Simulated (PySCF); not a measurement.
# C₇H₁₂O: runs on many settings, part 2 of 2

PySCF 2.14.0. Atoms count from 0. Earlier steps stand in the parts before.

## Step 5: TDDFT and polarisability: r2SCAN/3-21G

What the job is given:

```
{"job": {"kind": "uv", "xc": "r2SCAN", "basis": "3-21G", "nstates": 12, "ntriplets": 2, "tda": true, "scf": {"diis": false, "max_cycle": 98}, "grid": 0}, "charge": 0, "multiplicity": 1}
C      2.556956    -0.107381     0.214014
C      1.327664    -0.036710    -0.267137
C      0.507513    -1.246559    -0.608724
C     -0.799890    -1.233450     0.186155
C     -1.574057     0.063424    -0.068887
O     -2.811169     0.077537     0.609884
C     -0.705312     1.267216     0.308530
C      0.602576     1.259273    -0.485565
H      3.053084    -1.050718     0.370284
H      3.122970     0.775454     0.460152
H      1.064927    -2.159860    -0.396289
H      0.271927    -1.231769    -1.676875
H     -1.421429    -2.087023    -0.091288
H     -0.576284    -1.310435     1.254721
H     -1.843853     0.125791    -1.129341
H     -2.639643     0.024639     1.557322
H     -1.259012     2.188477     0.117552
H     -0.480639     1.223377     1.378700
H      1.227254     2.102228    -0.186968
H      0.371266     1.367166    -1.549274
```

With the program's defaults for keys left out, this is: TDA r2SCAN/3-21G, vertical, gas phase, core orbitals frozen in the response.

Standard output:

```text
final grid: 16128 points
cycle   1  E = -346.8109196352  dE =  6.236e-01  |g| = 7.139e-01  |ddm| = 4.258e+00
cycle   2  E = -346.7272039696  dE =  8.372e-02  |g| = 9.852e-01  |ddm| = 1.959e+00
cycle   3  E = -346.5548104313  dE =  1.724e-01  |g| = 1.454e+00  |ddm| = 2.322e+00
cycle   4  E = -343.6230265752  dE =  2.932e+00  |g| = 2.821e+00  |ddm| = 5.049e+00
cycle   5  E = -327.2969492667  dE =  1.633e+01  |g| = 6.875e+00  |ddm| = 1.448e+01
cycle   6  E = -212.2180763374  dE =  1.151e+02  |g| = 1.027e+01  |ddm| = 4.926e+01
cycle   7  E = -112.3483471135  dE =  9.987e+01  |g| = 1.127e+01  |ddm| = 6.358e+01
cycle   8  E = -132.8332064913  dE = -2.048e+01  |g| = 8.388e+00  |ddm| = 1.804e+02
cycle   9  E = -104.3755248257  dE =  2.846e+01  |g| = 1.034e+01  |ddm| = 1.828e+02
cycle  10  E = -132.9771639994  dE = -2.860e+01  |g| = 8.420e+00  |ddm| = 1.822e+02
[... 78 cycles left out ...]
cycle  89  E = -101.1490417030  dE =  3.398e+01  |g| = 1.007e+01  |ddm| = 1.837e+02
cycle  90  E = -135.1335029852  dE = -3.398e+01  |g| = 8.480e+00  |ddm| = 1.837e+02
cycle  91  E = -101.1490417030  dE =  3.398e+01  |g| = 1.007e+01  |ddm| = 1.837e+02
cycle  92  E = -135.1335029852  dE = -3.398e+01  |g| = 8.480e+00  |ddm| = 1.837e+02
cycle  93  E = -101.1490417030  dE =  3.398e+01  |g| = 1.007e+01  |ddm| = 1.837e+02
cycle  94  E = -135.1335029852  dE = -3.398e+01  |g| = 8.480e+00  |ddm| = 1.837e+02
cycle  95  E = -101.1490417030  dE =  3.398e+01  |g| = 1.007e+01  |ddm| = 1.837e+02
cycle  96  E = -135.1335029852  dE = -3.398e+01  |g| = 8.480e+00  |ddm| = 1.837e+02
cycle  97  E = -101.1490417030  dE =  3.398e+01  |g| = 1.007e+01  |ddm| = 1.837e+02
cycle  98  E = -135.1335029852  dE = -3.398e+01  |g| = 8.480e+00  |ddm| = 1.837e+02
SCF not converged, last energy = -135.1335029852
```

Run time: 39 s. Hardware: 1 thread of Arm Neoverse V2, shared host; peak memory 0.32 GiB.

**What went wrong.** The SCF swings between two densities 33.98 Eh apart: plain iteration without DIIS overshoots. Cure: turn DIIS on. Numbers printed on the way are no properties of the molecule.

## Step 6: Indirect couplings: PBE0/6-31G

The job, as its differences from that of step 5:

```diff
@@ -1,2 +1,2 @@
-{"job": {"kind": "uv", "xc": "r2SCAN", "basis": "3-21G", "nstates": 12, "ntriplets": 2, "tda": true, "scf": {"diis": false, "max_cycle": 98}, "grid": 0}, "charge": 0, "multiplicity": 1}
+{"job": {"kind": "j", "xc": "PBE0", "basis": "6-31G", "scf": {"level_shift": 2.0, "max_cycle": 90}}, "charge": 0, "multiplicity": 1}
 C      2.556956    -0.107381     0.214014
```

Method: PBE0/6-31G indirect spin-spin coupling, non-relativistic, gas phase.

Standard output:

```text
final grid: 154128 points
cycle   1  E = -348.3392342879  dE =  1.382e+00  |g| = 1.056e+00  |ddm| = 3.835e+00
cycle   2  E = -348.5794635217  dE = -2.402e-01  |g| = 4.595e-01  |ddm| = 6.361e-01
cycle   3  E = -348.6268235675  dE = -4.736e-02  |g| = 3.062e-01  |ddm| = 3.054e-01
cycle   4  E = -348.6481052524  dE = -2.128e-02  |g| = 2.037e-01  |ddm| = 2.165e-01
cycle   5  E = -348.6581721666  dE = -1.007e-02  |g| = 1.372e-01  |ddm| = 1.502e-01
cycle   6  E = -348.6625965756  dE = -4.424e-03  |g| = 9.867e-02  |ddm| = 1.063e-01
cycle   7  E = -348.6648650223  dE = -2.268e-03  |g| = 7.244e-02  |ddm| = 7.845e-02
cycle   8  E = -348.6660828908  dE = -1.218e-03  |g| = 5.376e-02  |ddm| = 5.910e-02
cycle   9  E = -348.6667423001  dE = -6.594e-04  |g| = 4.094e-02  |ddm| = 4.501e-02
cycle  10  E = -348.6671171953  dE = -3.749e-04  |g| = 3.149e-02  |ddm| = 3.472e-02
cycle  11  E = -348.6673366875  dE = -2.195e-04  |g| = 2.435e-02  |ddm| = 2.682e-02
cycle  12  E = -348.6674657670  dE = -1.291e-04  |g| = 1.911e-02  |ddm| = 2.077e-02
cycle  13  E = -348.6675446580  dE = -7.889e-05  |g| = 1.505e-02  |ddm| = 1.616e-02
cycle  14  E = -348.6675924214  dE = -4.776e-05  |g| = 1.197e-02  |ddm| = 1.256e-02
cycle  15  E = -348.6676233864  dE = -3.097e-05  |g| = 9.388e-03  |ddm| = 9.920e-03
cycle  16  E = -348.6676421594  dE = -1.877e-05  |g| = 7.525e-03  |ddm| = 7.764e-03
cycle  17  E = -348.6676540706  dE = -1.191e-05  |g| = 6.080e-03  |ddm| = 6.066e-03
cycle  18  E = -348.6676616968  dE = -7.626e-06  |g| = 4.960e-03  |ddm| = 4.804e-03
cycle  19  E = -348.6676668288  dE = -5.132e-06  |g| = 4.007e-03  |ddm| = 3.831e-03
cycle  20  E = -348.6676701600  dE = -3.331e-06  |g| = 3.277e-03  |ddm| = 3.043e-03
cycle  21  E = -348.6676723750  dE = -2.215e-06  |g| = 2.693e-03  |ddm| = 2.428e-03
cycle  22  E = -348.6676738505  dE = -1.476e-06  |g| = 2.224e-03  |ddm| = 1.945e-03
cycle  23  E = -348.6676748514  dE = -1.001e-06  |g| = 1.851e-03  |ddm| = 1.567e-03
cycle  24  E = -348.6676755326  dE = -6.812e-07  |g| = 1.552e-03  |ddm| = 1.269e-03
cycle  25  E = -348.6676760073  dE = -4.746e-07  |g| = 1.298e-03  |ddm| = 1.024e-03
cycle  26  E = -348.6676763312  dE = -3.239e-07  |g| = 1.097e-03  |ddm| = 8.317e-04
cycle  27  E = -348.6676765586  dE = -2.274e-07  |g| = 9.283e-04  |ddm| = 6.775e-04
cycle  28  E = -348.6676767172  dE = -1.587e-07  |g| = 7.915e-04  |ddm| = 5.522e-04
cycle  29  E = -348.6676768301  dE = -1.129e-07  |g| = 6.770e-04  |ddm| = 4.529e-04
cycle  30  E = -348.6676769107  dE = -8.059e-08  |g| = 5.817e-04  |ddm| = 3.731e-04
cycle  31  E = -348.6676769687  dE = -5.802e-08  |g| = 5.005e-04  |ddm| = 3.068e-04
cycle  32  E = -348.6676770105  dE = -4.173e-08  |g| = 4.332e-04  |ddm| = 2.535e-04
cycle  33  E = -348.6676770411  dE = -3.063e-08  |g| = 3.754e-04  |ddm| = 2.111e-04
cycle  34  E = -348.6676770636  dE = -2.252e-08  |g| = 3.250e-04  |ddm| = 1.760e-04
cycle  35  E = -348.6676770802  dE = -1.659e-08  |g| = 2.817e-04  |ddm| = 1.469e-04
cycle  36  E = -348.6676770925  dE = -1.226e-08  |g| = 2.441e-04  |ddm| = 1.228e-04
cycle  37  E = -348.6676771016  dE = -9.086e-09  |g| = 2.115e-04  |ddm| = 1.031e-04
cycle  38  E = -348.6676771083  dE = -6.768e-09  |g| = 1.832e-04  |ddm| = 8.682e-05
cycle  39  E = -348.6676771134  dE = -5.043e-09  |g| = 1.585e-04  |ddm| = 7.339e-05
cycle  40  E = -348.6676771171  dE = -3.730e-09  |g| = 1.376e-04  |ddm| = 6.190e-05
cycle  41  E = -348.6676771199  dE = -2.777e-09  |g| = 1.197e-04  |ddm| = 5.256e-05
cycle  42  E = -348.6676771219  dE = -2.070e-09  |g| = 1.045e-04  |ddm| = 4.481e-05
cycle  43  E = -348.6676771235  dE = -1.549e-09  |g| = 9.139e-05  |ddm| = 3.816e-05
cycle  44  E = -348.6676771247  dE = -1.178e-09  |g| = 7.982e-05  |ddm| = 3.280e-05
cycle  45  E = -348.6676771256  dE = -8.870e-10  |g| = 6.990e-05  |ddm| = 2.814e-05
cycle  46  E = -348.6676771262  dE = -6.728e-10  |g| = 6.102e-05  |ddm| = 2.412e-05
cycle  47  E = -348.6676771267  dE = -5.174e-10  |g| = 5.324e-05  |ddm| = 2.061e-05
cycle  48  E = -348.6676771271  dE = -3.864e-10  |g| = 4.635e-05  |ddm| = 1.761e-05
cycle  49  E = -348.6676771274  dE = -2.897e-10  |g| = 4.027e-05  |ddm| = 1.512e-05
cycle  50  E = -348.6676771276  dE = -2.226e-10  |g| = 3.497e-05  |ddm| = 1.303e-05
cycle  51  E = -348.6676771278  dE = -1.693e-10  |g| = 3.034e-05  |ddm| = 1.121e-05
level shift removed, Fock matrix diagonalised once more
converged SCF energy = -348.6676771278

Indirect spin-spin couplings (Hz)
  i      j    bonds     total        FC       PSO       DSO        SD
  0 C    1 C    1     88.350    96.283    -8.151     0.218         -
  0 C    2 C    2     -1.140    -0.890    -0.228    -0.022         -
  0 C    3 C    3      4.411     4.353     0.098    -0.041         -
  0 C    4 C    4     -0.434    -0.410     0.023    -0.047         -
  0 C    5 O    5     -0.263    -0.275    -0.018     0.031         -
  0 C    6 C    3      4.404     4.347     0.098    -0.041         -
  0 C    7 C    2     -1.142    -0.892    -0.228    -0.022         -
  0 C    8 H    1    163.147   161.960     0.399     0.788         -
  0 C    9 H    1    163.124   161.937     0.399     0.788         -
  0 C   10 H    3      4.903     5.133    -0.302     0.073         -
  0 C   11 H    3      8.225     8.508     0.055    -0.338         -
  0 C   12 H    4      0.220     0.364     0.173    -0.317         -
  0 C   13 H    4     -0.482    -0.487     0.009    -0.005         -
  0 C   16 H    4      0.219     0.364     0.173    -0.317         -
  0 C   17 H    4     -0.485    -0.489     0.009    -0.005         -
  0 C   18 H    3      4.899     5.129    -0.303     0.073         -
  0 C   19 H    3      8.225     8.508     0.055    -0.338         -
  1 C    2 C    1     51.070    51.860    -1.073     0.283         -
  1 C    3 C    2     -5.430    -5.363    -0.135     0.068         -
  1 C    4 C    3      2.921     2.917    -0.056     0.060         -
  1 C    5 O    4      0.288     0.258     0.004     0.026         -
  1 C    6 C    2     -5.423    -5.356    -0.135     0.068         -
  1 C    7 C    1     51.069    51.859    -1.073     0.283         -
  1 C    8 H    2     -7.693    -5.691    -1.643    -0.359         -
  1 C    9 H    2     -7.692    -5.690    -1.643    -0.359         -
  1 C   10 H    2     -5.524    -5.217    -0.317     0.009         -
  1 C   11 H    2     -9.774    -9.832    -0.027     0.085         -
  1 C   12 H    3      6.442     6.657     0.119    -0.334         -
  1 C   13 H    3      1.862     1.672    -0.013     0.203         -
  1 C   14 H    4     -0.373    -0.325    -0.044    -0.004         -
  1 C   16 H    3      6.450     6.665     0.119    -0.334         -
  1 C   17 H    3      1.863     1.673    -0.013     0.203         -
  1 C   18 H    2     -5.538    -5.231    -0.317     0.010         -
  1 C   19 H    2     -9.788    -9.846    -0.027     0.085         -
  2 C    3 C    1     41.672    41.518    -0.096     0.250         -
  2 C    4 C    2     -1.677    -1.647    -0.097     0.067         -
  2 C    5 O    3     -1.086    -1.183     0.064     0.034         -
  2 C    6 C    3      1.053     1.041    -0.011     0.023         -
  2 C    7 C    2     -0.086     0.025    -0.147     0.035         -
  2 C    8 H    3      6.782     6.850    -0.136     0.068         -
  2 C    9 H    3     10.178    10.532     0.086    -0.440         -
  2 C   10 H    1    150.244   148.292     0.889     1.063         -
  2 C   11 H    1    151.349   149.351     0.893     1.105         -
  2 C   12 H    2     -4.743    -4.828     0.124    -0.039         -
  2 C   13 H    2     -4.565    -4.681     0.103     0.013         -
  2 C   14 H    3      1.528     1.425    -0.044     0.146         -
  2 C   15 H    4     -0.507    -0.382     0.118    -0.243         -
  2 C   16 H    4     -0.652    -0.473     0.153    -0.331         -
  2 C   17 H    4     -0.293    -0.279     0.069    -0.083         -
  2 C   18 H    3      5.645     5.886     0.160    -0.400         -
  2 C   19 H    3      2.181     2.124    -0.038     0.094         -
  3 C    4 C    1     46.628    46.972    -0.634     0.291         -
  3 C    5 O    2     -0.405    -0.932     0.535    -0.008         -
  3 C    6 C    2     -1.265    -1.142    -0.171     0.048         -
  3 C    7 C    3      1.053     1.042    -0.011     0.023         -
  3 C    8 H    4     -1.669    -1.605     0.046    -0.110         -
  3 C    9 H    4     -1.566    -1.411     0.108    -0.263         -
  3 C   10 H    2     -4.706    -4.798     0.123    -0.030         -
  3 C   11 H    2     -5.668    -5.814     0.137     0.009         -
  3 C   12 H    1    151.069   149.149     0.841     1.079         -
  3 C   13 H    1    149.048   147.028     0.863     1.158         -
  3 C   14 H    2     -1.899    -1.930    -0.009     0.039         -
  3 C   15 H    3      0.507     0.403     0.022     0.082         -
  3 C   16 H    3      6.001     6.247     0.149    -0.395         -
  3 C   17 H    3      2.909     2.832    -0.063     0.139         -
  3 C   18 H    4     -0.892    -0.714     0.144    -0.323         -
  3 C   19 H    4     -0.948    -0.937     0.081    -0.093         -
  4 C    5 O    1     19.818    20.611    -0.643    -0.150         -
  4 C    6 C    1     46.651    46.994    -0.633     0.291         -
  4 C    7 C    2     -1.674    -1.644    -0.097     0.067         -
  4 C   10 H    3      8.771     8.920     0.172    -0.320         -
  4 C   11 H    3      2.575     2.369     0.007     0.199         -
  4 C   12 H    2     -5.817    -5.854    -0.036     0.072         -
  4 C   13 H    2     -5.153    -5.233    -0.032     0.112         -
  4 C   14 H    1    168.067   166.599     0.065     1.402         -
  4 C   15 H    2     -1.634    -1.599     0.281    -0.316         -
  4 C   16 H    2     -5.807    -5.843    -0.035     0.072         -
  4 C   17 H    2     -5.144    -5.224    -0.031     0.111         -
  4 C   18 H    3      8.764     8.913     0.172    -0.320         -
  4 C   19 H    3      2.564     2.359     0.007     0.199         -
  5 O    6 C    2     -0.410    -0.938     0.535    -0.008         -
  5 O    7 C    3     -1.088    -1.185     0.064     0.034         -
  5 O   10 H    4     -0.196    -0.305    -0.055     0.164         -
  5 O   11 H    4      0.233     0.143    -0.029     0.119         -
  5 O   12 H    3     -0.339    -0.407     0.088    -0.019         -
  5 O   13 H    3     -0.954    -0.889    -0.056    -0.009         -
  5 O   14 H    2    -13.565   -12.896    -0.685     0.017         -
  5 O   15 H    1    -54.997   -44.156   -10.212    -0.629         -
  5 O   16 H    3     -0.335    -0.404     0.088    -0.019         -
  5 O   17 H    3     -0.956    -0.892    -0.055    -0.009         -
  5 O   18 H    4     -0.197    -0.306    -0.055     0.164         -
  5 O   19 H    4      0.232     0.142    -0.029     0.119         -
  6 C    7 C    1     41.685    41.530    -0.096     0.250         -
  6 C    8 H    4     -1.563    -1.408     0.108    -0.263         -
  6 C    9 H    4     -1.666    -1.601     0.046    -0.111         -
  6 C   10 H    4     -0.892    -0.713     0.144    -0.323         -
  6 C   11 H    4     -0.946    -0.934     0.081    -0.092         -
  6 C   12 H    3      6.006     6.252     0.149    -0.394         -
  6 C   13 H    3      2.910     2.833    -0.063     0.140         -
  6 C   14 H    2     -1.912    -1.943    -0.009     0.040         -
  6 C   15 H    3      0.508     0.404     0.022     0.082         -
  6 C   16 H    1    151.062   149.141     0.841     1.079         -
  6 C   17 H    1    149.026   147.005     0.863     1.158         -
  6 C   18 H    2     -4.692    -4.784     0.123    -0.031         -
  6 C   19 H    2     -5.657    -5.803     0.137     0.009         -
  7 C    8 H    3     10.169    10.524     0.086    -0.440         -
  7 C    9 H    3      6.774     6.842    -0.136     0.067         -
  7 C   10 H    3      5.641     5.882     0.160    -0.401         -
  7 C   11 H    3      2.180     2.124    -0.038     0.094         -
  7 C   12 H    4     -0.652    -0.474     0.153    -0.331         -
  7 C   13 H    4     -0.292    -0.279     0.069    -0.082         -
  7 C   14 H    3      1.525     1.423    -0.044     0.146         -
  7 C   15 H    4     -0.508    -0.383     0.118    -0.243         -
  7 C   16 H    2     -4.756    -4.842     0.124    -0.038         -
  7 C   17 H    2     -4.576    -4.692     0.102     0.013         -
  7 C   18 H    1    150.227   148.275     0.889     1.063         -
  7 C   19 H    1    151.331   149.333     0.894     1.105         -
  8 H    9 H    2     -6.490    -4.723     1.394    -3.161         -
  8 H   10 H    4      0.226    -0.633    -0.868     1.728         -
  8 H   11 H    4     -3.764    -3.096     0.295    -0.964         -
  8 H   12 H    5     -0.384     0.064     0.341    -0.789         -
  8 H   13 H    5      0.216     0.233    -0.107     0.090         -
  8 H   14 H    6     -0.588    -0.012     0.442    -1.018         -
  8 H   15 H    7     -0.286     0.011     0.227    -0.525         -
  8 H   16 H    5     -0.344     0.446     0.552    -1.343         -
  8 H   18 H    4     -1.177    -0.056     0.447    -1.568         -
  8 H   19 H    4     -3.689    -2.637     0.544    -1.596         -
  9 H   10 H    4     -1.173    -0.051     0.447    -1.568         -
  9 H   11 H    4     -3.683    -2.631     0.544    -1.596         -
  9 H   12 H    5     -0.345     0.445     0.552    -1.343         -
  9 H   14 H    6     -0.588    -0.012     0.442    -1.018         -
  9 H   15 H    7     -0.286     0.012     0.227    -0.525         -
  9 H   16 H    5     -0.383     0.065     0.341    -0.789         -
  9 H   17 H    5      0.216     0.233    -0.106     0.089         -
  9 H   18 H    4      0.221    -0.638    -0.868     1.727         -
  9 H   19 H    4     -3.770    -3.102     0.295    -0.963         -
 10 H   11 H    2    -19.214   -18.277     0.808    -1.744         -
 10 H   12 H    3      3.161     3.327    -0.002    -0.164         -
 10 H   13 H    3      3.881     3.929    -0.098     0.050         -
 10 H   14 H    4     -1.298    -0.564     0.584    -1.318         -
 10 H   15 H    5     -0.624    -0.102     0.432    -0.954         -
 10 H   16 H    5     -0.578     0.378     0.740    -1.696         -
 10 H   17 H    5     -0.345     0.216     0.417    -0.978         -
 10 H   18 H    4      1.175     2.172     0.731    -1.729         -
 10 H   19 H    4     -1.095    -0.247     0.586    -1.434         -
 11 H   12 H    3      4.168     4.193    -0.038     0.013         -
 11 H   13 H    3     11.877    13.372     0.989    -2.483         -
 11 H   14 H    4      0.617    -0.377    -0.778     1.772         -
 11 H   15 H    5     -0.791     0.043     0.563    -1.396         -
 11 H   16 H    5     -0.467     0.095     0.467    -1.029         -
 11 H   17 H    5     -0.742     0.030     0.637    -1.409         -
 11 H   18 H    4     -1.094    -0.247     0.586    -1.434         -
 11 H   19 H    4     -0.971    -1.755    -0.760     1.544         -
 12 H   13 H    2    -17.921   -17.101     0.781    -1.601         -
 12 H   14 H    3      3.860     3.821    -0.056     0.094         -
 12 H   15 H    4     -0.699    -0.208     0.066    -0.557         -
 12 H   16 H    4      1.131     2.132     0.772    -1.774         -
 12 H   17 H    4     -1.208    -0.372     0.594    -1.430         -
 12 H   18 H    5     -0.577     0.378     0.740    -1.695         -
 12 H   19 H    5     -0.468     0.095     0.467    -1.030         -
 13 H   14 H    3      9.314    10.877     0.933    -2.496         -
 13 H   15 H    4      1.034    -0.069    -0.832     1.935         -
 13 H   16 H    4     -1.208    -0.372     0.594    -1.430         -
 13 H   17 H    4      0.567    -0.397    -0.858     1.822         -
 13 H   18 H    5     -0.344     0.216     0.416    -0.977         -
 13 H   19 H    5     -0.742     0.030     0.637    -1.408         -
 14 H   15 H    3     13.304    16.291     1.214    -4.201         -
 14 H   16 H    3      3.864     3.825    -0.056     0.095         -
 14 H   17 H    3      9.317    10.880     0.933    -2.496         -
 14 H   18 H    4     -1.295    -0.561     0.585    -1.319         -
 14 H   19 H    4      0.622    -0.371    -0.777     1.769         -
 15 H   16 H    4     -0.699    -0.208     0.066    -0.558         -
 15 H   17 H    4      1.036    -0.067    -0.832     1.935         -
 15 H   18 H    5     -0.624    -0.102     0.432    -0.953         -
 15 H   19 H    5     -0.790     0.043     0.563    -1.396         -
 16 H   17 H    2    -17.944   -17.125     0.780    -1.599         -
 16 H   18 H    3      3.152     3.318    -0.002    -0.165         -
 16 H   19 H    3      4.180     4.204    -0.038     0.014         -
 17 H   18 H    3      3.888     3.936    -0.098     0.051         -
 17 H   19 H    3     11.877    13.372     0.989    -2.483         -
 18 H   19 H    2    -19.234   -18.298     0.807    -1.742         -
```

Run time: 32 s. Hardware: 1 thread of Arm Neoverse V2, shared host; peak memory 0.68 GiB.

Despite a large level shift, the SCF converged in 51 cycles.

The basis is not made for couplings: without tight functions at the nuclei these values are rough.

This run: J(C4,H14) 168.1 Hz, J(C0,H8) 163.1 Hz, J(C2,H11) 151.3 Hz (means over like pairs).

## Step 7: Run by run: spin-spin couplings

Couplings (Hz), each a mean over the pairs like the one named, with basis size and wall time:

```tsv
run	C0–H8	C4–H14	C2–H11	C2–H10	C3–H13	C3–H12	C0–C1	functions	time
CAM-B3LYP/cc-pVDZ in chloroform	153.5	147.3	142.8	139.3	138.0	137.9	85.7	172	46 s
PBE0/6-31G	163.1	168.1	151.3	150.2	149.0	151.1	88.3	96	32 s
```

## Step 8: Results

The summary covers parts 1 to 2.

```
                                                                quantity                                            value
13C shifts against TMS (CAM-B3LYP/MINI, means over atoms taken as alike)               116.6, 110.6, 59.9, 36.5, 34.5 ppm
 1H shifts against TMS (CAM-B3LYP/MINI, means over atoms taken as alike)    5.66, 2.85, 2.48, 2.25, 1.82, 0.52, -1.06 ppm
                                 17O shifts against H2O (CAM-B3LYP/MINI)                                         43.5 ppm
                       largest coupling of the table (CAM-B3LYP/cc-pVDZ)                          1J(C,H) C0–H8, 153.5 Hz
                                 range of J(C0,H8), mean over like pairs                                153.5 to 163.1 Hz
                                           property runs in this session  5, of which 2 failed and 1 gave unsound results
```

What this shows: Single values in the summary come from the first run of each kind that ended normally (CAM-B3LYP/MINI; CAM-B3LYP/cc-pVDZ), which need not be the best level. A minimal basis gives no usable values, so read them as a test of settings alone. At CAM-B3LYP/MINI: The largest span, 196 ppm, is at C1, where the paramagnetic term is -125 ppm. In the run at CAM-B3LYP/cc-pVDZ, the largest coupling of the table is C0–H8 (mean over like pairs), 153.5 Hz, of which the Fermi-contact term gives 152.6 Hz. Couplings across rotatable bonds belong to this one conformer; where others are populated, the observed values are averages. The coupling C0–H8, as a mean over pairs of its kind, runs from 153.5 Hz (CAM-B3LYP/cc-pVDZ in chloroform) to 163.1 Hz (PBE0/6-31G). Couplings from bases without tight functions are rough.
